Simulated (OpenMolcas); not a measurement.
CASSCF and CASPT2 levels and susceptibility**

Aim: the ligand-field states of Re⁶⁺ in this surrounding, its lowest levels with spin-orbit coupling and its magnetic susceptibility.

Method: state-averaged CASSCF and CASPT2, spin-orbit coupling by RASSI with atomic mean-field integrals. Code: OpenMolcas 26.06.

## 1. Starting point

```
Species                           : Re⁶⁺ (rhenium, Z = 75, 69 electrons)
Basis                             : ANO-RCC-VDZP [7s6p4d2f1g], 220 functions with the ligands
Scalar Hamiltonian                : DKH2, point nucleus
Inactive shells                   : 1s 2s 2p 3s 3p 3d 4s 4p 4d 4f 5s 5p of the metal, and all ligand shells
Active space                      : 1 electron in 5 orbitals (5d)
Some configurations of this space : 5d
Orbitals                          : optimised for each spin and parity, averaged over all roots
```

Outer shells as boxes (Hund's rule):

5d
```
5d [↑ ][  ][  ][  ][  ]
```

Re⁶⁺ is taken with 6 ligands (ammonia, chloride on the axis) in tetragonal octahedron coordination (Ci) at 1.97 Å, the axial distance 2.541 Å. Ligand basis ANO-RCC-VDZP. The distances are assumed, not relaxed.

```xyz
19

Re    0.0000    0.0000    0.0000
N     1.9700    0.0000    0.0000
H     2.3521    0.9457    0.0000
H     2.3521   -0.4729    0.8190
H     2.3521   -0.4729   -0.8190
N     0.0000    1.9700    0.0000
H     0.0000    2.3521    0.9457
H     0.8190    2.3521   -0.4729
H    -0.8190    2.3521   -0.4729
N    -1.9700    0.0000    0.0000
H    -2.3521   -0.9457    0.0000
H    -2.3521    0.4729   -0.8190
H    -2.3521    0.4729    0.8190
N     0.0000   -1.9700    0.0000
H     0.0000   -2.3521   -0.9457
H    -0.8190   -2.3521    0.4729
H     0.8190   -2.3521    0.4729
Cl    0.0000    0.0000    2.5413
Cl    0.0000    0.0000   -2.5413
```

Each step is its own input file, run in one work folder so that later steps find the files of earlier ones. Labels, J, g values, rates, χT and fits are worked out afterwards by a script from the matrices that RASSI stores.

## 2. One- and two-electron integrals

The input, a.inp:

```
&GATEWAY
Coord
19

Re 0.0 0.0 0.0
N 1.970000 0.000000 0.000000
H 2.352099 0.945728 0.000000
H 2.352099 -0.472864 0.819024
H 2.352099 -0.472864 -0.819024
N 0.000000 1.970000 0.000000
H 0.000000 2.352099 0.945728
H 0.819024 2.352099 -0.472864
H -0.819024 2.352099 -0.472864
N -1.970000 0.000000 0.000000
H -2.352099 -0.945728 0.000000
H -2.352099 0.472864 -0.819024
H -2.352099 0.472864 0.819024
N 0.000000 -1.970000 0.000000
H 0.000000 -2.352099 -0.945728
H -0.819024 -2.352099 0.472864
H 0.819024 -2.352099 0.472864
Cl 0.000000 0.000000 2.541300
Cl 0.000000 0.000000 -2.541300
Basis=Re.ANO-RCC-VDZP,Cl.ANO-RCC-VDZP,H.ANO-RCC-VDZP,N.ANO-RCC-VDZP
Group=XYZ
NoMove
AngMom=0.0 0.0 0.0
AMFI
RICD
&SEWARD
```

Run with:

```bash
> OMP_NUM_THREADS=1 MOLCAS_MEM=2457 MOLCAS_PROJECT=a pymolcas a.inp > a.log
```

What it wrote:

```text
Basis set label: RE.ANO-RCC...7S6P4D2F1G.

      Electronic valence basis set:
      ------------------
      Associated Effective Charge  75.000000 au
      Associated Actual Charge     75.000000 au
      Nuclear Model: Point charge

      Shell  nPrim  nBasis  Cartesian Spherical Contaminant
         s      24       7        X
         p      21       6        X
         d      15       4                 X
         f      11       2                 X
         g       4       1                 X
                  Relativistic Douglas-Kroll-Hess integrals:
                    - DKH order of Hamiltonian: 2
                    - DKH order of Properties : 0
                  Atomic mean-field integrals
```

## 3. CASSCF: doublets of even parity, 5 roots

The input, a.inp:

```
&RASSCF
FileOrb=start.orb
Symmetry=1
Spin=2
nActEl=1 0 0
Inactive=34 38
Ras2=5 0
CIRoot=5 5 1
SDav=5
CIMx=300
Iter=150 100
PrWF=0.3
OrbListing=Nothing
MaxOrb=0
LevShft=1.0
>>> COPY $Project.JobIph JOB001
```

start.orb holds start orbitals that the driver prepared beforehand, or those of the step before.

What it wrote (excerpt; [...] marks lines left out):

```text
[...]
      Number of active orbitals                  5
[...]
      Spin quantum number                      0.5
[...]
      Active orbitals                            5   0
[...]
      Number of CSFs                             5
      Number of root(s) required                 5
[...]
      Convergence after 31 iterations
[...]
      Natural orbitals and occupation numbers for root  1
      sym 1:   1.000000   0.000000   0.000000  -0.000000   0.000000
      Natural orbitals and occupation numbers for root  2
      sym 1:  -0.000000   1.000000   0.000000   0.000000   0.000000
      Natural orbitals and occupation numbers for root  3
      sym 1:   0.000000   1.000000   0.000000  -0.000000  -0.000000
::    RASSCF root number  1 Total energy: -17821.35556680
::    RASSCF root number  2 Total energy: -17821.34196815
::    RASSCF root number  3 Total energy: -17821.33557949
::    RASSCF root number  4 Total energy: -17821.17433131
::    RASSCF root number  5 Total energy: -17821.05834945
```

## 4. RASSI: spin-orbit coupling between the states

The input, a.inp:

```
&RASSI
NrOfJobIphs=1 5
1 2 3 4 5
IphNames
JOB001
EJob
SpinOrbit
DIPRint=1.0
SOCoupling=1000.0
Subsets=2
Property=9
'ANGMOM' 1 'ANGMOM' 2 'ANGMOM' 3 'MLTPL  1' 1 'MLTPL  1' 2 'MLTPL  1' 3
'AMFI' 1 'AMFI' 2 'AMFI' 3
SOProperty=3
'ANGMOM' 1 'ANGMOM' 2 'ANGMOM' 3
```

What it wrote (excerpt; [...] marks lines left out):

```text
SPIN-FREE ENERGIES:
  (Shifted by EMIN (a.u.) =     -17821.3555667971)
 SF State       Relative EMIN(au)   Rel lowest level(eV)    D:o, cm**(-1)
     1             0.0000000000        0.0000000000              0.0000
     2             0.0135986465        0.3700380222           2984.5579
     3             0.0199873040        0.5438822499           4386.7062
     4             0.1812354907        4.9316689398          39776.5925
     5             0.2972173508        8.0876961311          65231.6685
     Dipole printing threshold changed to   1.00000000E+00
Eigenvalues of complex Hamiltonian:
   -----------------------------------
  (Shifted by EMIN (a.u.) =     -17821.3555667971)
 SO State       Relative EMIN(au)   Rel lowest level(eV)    D:o, cm**(-1)
     1            -0.0043061853        0.0000000000              0.0000
     2            -0.0043061853        0.0000000000              0.0000
     3             0.0090097079        0.3623439143           2922.5008
     4             0.0090097079        0.3623439143           2922.5008
     5             0.0268138815        0.8468201573           6830.0652
     6             0.0268138815        0.8468201573           6830.0652
     7             0.1823137370        5.0781867879          40958.3387
     8             0.1823137370        5.0781867879          40958.3387
     9             0.2982076509        8.2318208409          66394.1127
    10             0.2982076509        8.2318208409          66394.1127
Weights of the five most important spin-orbit-free states for each spin-orbit state.
[...]
```

These steps took 59 s in all on 1 thread of Arm Neoverse V2, shared host.

States without spin-orbit coupling:

| state | degeneracy | E (cm-1) |
| --- | --- | --- |
| doublet | 1 | 0 |
| doublet | 1 | 2985 |
| doublet | 1 | 4387 |
| doublet | 1 | 39777 |
| doublet | 1 | 65232 |

With spin-orbit coupling:

| E (cm-1) | Degeneracy | 2S+1 | g |
| --- | --- | --- | --- |
| 0.0 | 2 | 2 | 0.92 1.10 1.15 |
| 2923 | 2 | 2 | 0.13 0.77 0.81 |
| 6830 | 2 | 2 | 0.20 1.60 3.12 |
| 40958 | 2 | 2 | 1.99 2.10 2.13 |
| 66394 | 2 | 2 | 2.03 2.03 2.16 |

Principal g values are given for doublets only; a zero marks a field direction without first-order Zeeman splitting.

Powder χT (cm³ K/mol): 0.11 at 2 K, 0.11 at 5 K, 0.11 at 10 K, 0.11 at 20 K, 0.11 at 50 K, 0.11 at 100 K, 0.11 at 150 K, 0.12 at 200 K, 0.12 at 250 K, 0.12 at 300 K.

The orbitals of the open shell are 52 to 85 % metal; the Mulliken charge of the metal is +1.54 e.

## 5. CASPT2: IPEA 0.25, imaginary shift 0.1 (closed shells correlated: 5s 5p of the metal, with ligand shells; the Frozen line counts the rest)

The input, a.inp:

```
>>> COPY JOB001 $Project.JobIph
&CASPT2
Multistate=5 1 2 3 4 5
NoMult
Frozen=21 23
IPEA=0.25
Imaginary=0.1
MaxIter=60
WThr=0.0 0.3 0.05
PrWF=0.5
NoMix
```

Run with:

```bash
> OMP_NUM_THREADS=1 MOLCAS_MEM=2457 MOLCAS_PROJECT=a pymolcas a.inp > a.log
```

What it wrote:

```text
Orbital specifications:
      -----------------------

      Symmetry species                           1   2
                                                ag  au
      Frozen orbitals                           21  23
      Inactive orbitals                         13  15
      Active orbitals                            5   0
      Secondary orbitals                        73  70
      Deleted orbitals                           0   0
      Number of basis functions                112 108
Type of calculation                        SS-CASPT2
      Fock operator                              state-specific
      IPEA shift                                 0.25
      Real shift                                 0.00
      Imaginary shift                            0.10
      The input orbitals will be transformed to quasi-canonical
Reference energy:      -17821.3555667971
      E2 (Non-variational):      -1.6266166681
      Shift correction:          -0.0045774578
      E2 (Variational):          -1.6311941259
      Total energy:          -17822.9867609230
      Residual norm:              0.0000003948
      Reference weight:           0.59426
      Contributions to the CASPT2 correlation energy
      Active & Virtual Only:         -0.0000000350
      One Inactive Excited:          -0.0671262467
      Two Inactive Excited:          -1.5594903864
Reference energy:      -17821.3419681506
      E2 (Non-variational):      -1.5915228328
      Shift correction:          -0.0046101693
      E2 (Variational):          -1.5961330022
      Total energy:          -17822.9381011528
      Residual norm:              0.0000005626
      Reference weight:           0.60221
      Contributions to the CASPT2 correlation energy
      Active & Virtual Only:          0.0000000065
      One Inactive Excited:          -0.0658039010
      Two Inactive Excited:          -1.5257189383
::    CASPT2 Root  1     Total energy: -17822.98676092
::    CASPT2 Root  2     Total energy: -17822.93810115
::    CASPT2 Root  3     Total energy: -17822.90895894
::    CASPT2 Root  4     Total energy: -17822.79183628
::    CASPT2 Root  5     Total energy: -17822.68601051
```

This run took 43 s in all on 1 thread of Arm Neoverse V2, shared host.

SS-CASPT2: lowest energy less the reference's lowest, -1.6312 hartree; reference weights 0.581 to 0.612.

Spin-free states:

| state | degeneracy | E (cm-1) |
| --- | --- | --- |
| doublet | 1 | 0 |
| doublet | 1 | 10680 |
| doublet | 1 | 17076 |
| doublet | 1 | 42781 |
| doublet | 1 | 66007 |

With spin-orbit coupling:

```json
{"E (cm-1)": "0", "Degeneracy": "2", "2S+1": "2", "g": "1.56 1.70 1.73"}
{"E (cm-1)": "10760", "Degeneracy": "2", "2S+1": "2", "g": "1.06 1.79 1.92"}
{"E (cm-1)": "17860", "Degeneracy": "2", "2S+1": "2", "g": "1.57 1.98 2.78"}
{"E (cm-1)": "43530", "Degeneracy": "2", "2S+1": "2", "g": "1.98 2.13 2.14"}
{"E (cm-1)": "66690", "Degeneracy": "2", "2S+1": "2", "g": "2.04 2.04 2.15"}
```

Powder χT (cm³ K/mol): 0.26 at 2 K, 0.26 at 5 K, 0.26 at 10 K, 0.26 at 20 K, 0.26 at 50 K, 0.26 at 100 K, 0.26 at 150 K, 0.26 at 200 K, 0.26 at 250 K, 0.27 at 300 K.

## 6. CASPT2: IPEA 0, imaginary shift 0.1 (closed shells correlated: 5s 5p of the metal, with ligand shells; the Frozen line counts the rest)

Edit a.inp of step 5 so:

```diff
@@ -5,3 +5,3 @@
 Frozen=21 23
-IPEA=0.25
+IPEA=0.0
 Imaginary=0.1
```

What it wrote:

```text
Orbital specifications:
      -----------------------

      Symmetry species                           1   2
                                                ag  au
      Frozen orbitals                           21  23
      Inactive orbitals                         13  15
      Active orbitals                            5   0
      Secondary orbitals                        73  70
      Deleted orbitals                           0   0
      Number of basis functions                112 108
Type of calculation                        SS-CASPT2
      Fock operator                              state-specific
      IPEA shift                                 0.00
      Real shift                                 0.00
      Imaginary shift                            0.10
      The input orbitals will be transformed to quasi-canonical
Reference energy:      -17821.3555667971
      E2 (Non-variational):      -1.6300282954
      Shift correction:          -0.0046826996
      E2 (Variational):          -1.6347109950
      Total energy:          -17822.9902777921
      Residual norm:              0.0000005993
      Reference weight:           0.59263
      Contributions to the CASPT2 correlation energy
      Active & Virtual Only:         -0.0000000365
      One Inactive Excited:          -0.0690390232
      Two Inactive Excited:          -1.5609892357
Reference energy:      -17821.3419681506
      E2 (Non-variational):      -1.6037970163
      Shift correction:          -0.0056404129
      E2 (Variational):          -1.6094374293
      Total energy:          -17822.9514055799
      Residual norm:              0.0000001110
      Reference weight:           0.58956
      Contributions to the CASPT2 correlation energy
      Active & Virtual Only:          0.0000000071
      One Inactive Excited:          -0.0673863220
      Two Inactive Excited:          -1.5364107014
::    CASPT2 Root  1     Total energy: -17822.99027779
::    CASPT2 Root  2     Total energy: -17822.95140558
::    CASPT2 Root  3     Total energy: -17822.92574636
::    CASPT2 Root  4     Total energy: -17822.80661730
::    CASPT2 Root  5     Total energy: -17822.69139544
```

This run: 45 s of run time, 1 thread of Arm Neoverse V2, shared host.

SS-CASPT2: lowest energy less the reference's lowest, -1.6347 hartree; reference weights 0.570 to 0.595.

Spin-free states:

```
  state  degeneracy  E (cm-1)
doublet           1         0
doublet           1      8531
doublet           1     14163
doublet           1     40309
doublet           1     65597
```

With spin-orbit coupling:

```tsv
E (cm-1)	Degeneracy	2S+1	g
0	2	2	1.46 1.64 1.67
8650	2	2	0.93 1.74 1.91
15100	2	2	1.47 1.99 2.85
41120	2	2	1.98 2.14 2.14
66340	2	2	2.04 2.04 2.15
```

Powder χT (cm³ K/mol): 0.24 at 2 K, 0.24 at 5 K, 0.24 at 10 K, 0.24 at 20 K, 0.24 at 50 K, 0.24 at 100 K, 0.24 at 150 K, 0.24 at 200 K, 0.24 at 250 K, 0.25 at 300 K.

## 7. The methods side by side

A. CASSCF
B. SS-CASPT2, IPEA 0.25, imaginary shift 0.1 (closed shells correlated: 5s 5p of the metal, with ligand shells; the Frozen line counts the rest)
C. SS-CASPT2, IPEA 0, imaginary shift 0.1 (closed shells correlated: 5s 5p of the metal, with ligand shells; the Frozen line counts the rest)

```csv
method,ground state,first state of that spin (cm-1),first gap with spin-orbit (cm-1),χT at 300 K
A,doublet,doublet 2985,2922.5,0.12
B,doublet,doublet 10680,10756.1,0.27
C,doublet,doublet 8531,8648.5,0.25
```

## 8. Results

| quantity | value |
| --- | --- |
| method | SS-CASPT2, IPEA 0.25, imaginary shift 0.1 (closed shells correlated: 5s 5p of the metal, with ligand shells; the Frozen line counts the rest) |
| spin-free ground state | doublet, 1-fold in its orbital part |
| first state of the same spin within the active space | doublet at 10700 cm⁻¹ |
| lowest level | 2-fold, g = 1.56, 1.70, 1.73 |
| next level | 10756.1 cm⁻¹ |
| χT at 300 K | 0.27 cm³ K/mol |
| effective moment at 300 K | 1.46 μB |

Cost by method:

```csv
method,time of its own steps,time with the reference
A. CASSCF,59 s,59 s
"B. SS-CASPT2, IPEA 0.25, imaginary shift 0.1, +5s 5p",43 s,1.7 min
"C. SS-CASPT2, IPEA 0, imaginary shift 0.1, +5s 5p",45 s,1.7 min
```

Times are of one thread on a shared host.

The spin-free ground state (doublet) is 1-fold and keeps the highest spin of the shell. χT at 300 K is 0.27, against 0.38 cm³ K/mol for the spin alone, so orbital moment lowers it. The bonds are covalent and no ligand orbital is active, so the numbers are rough.
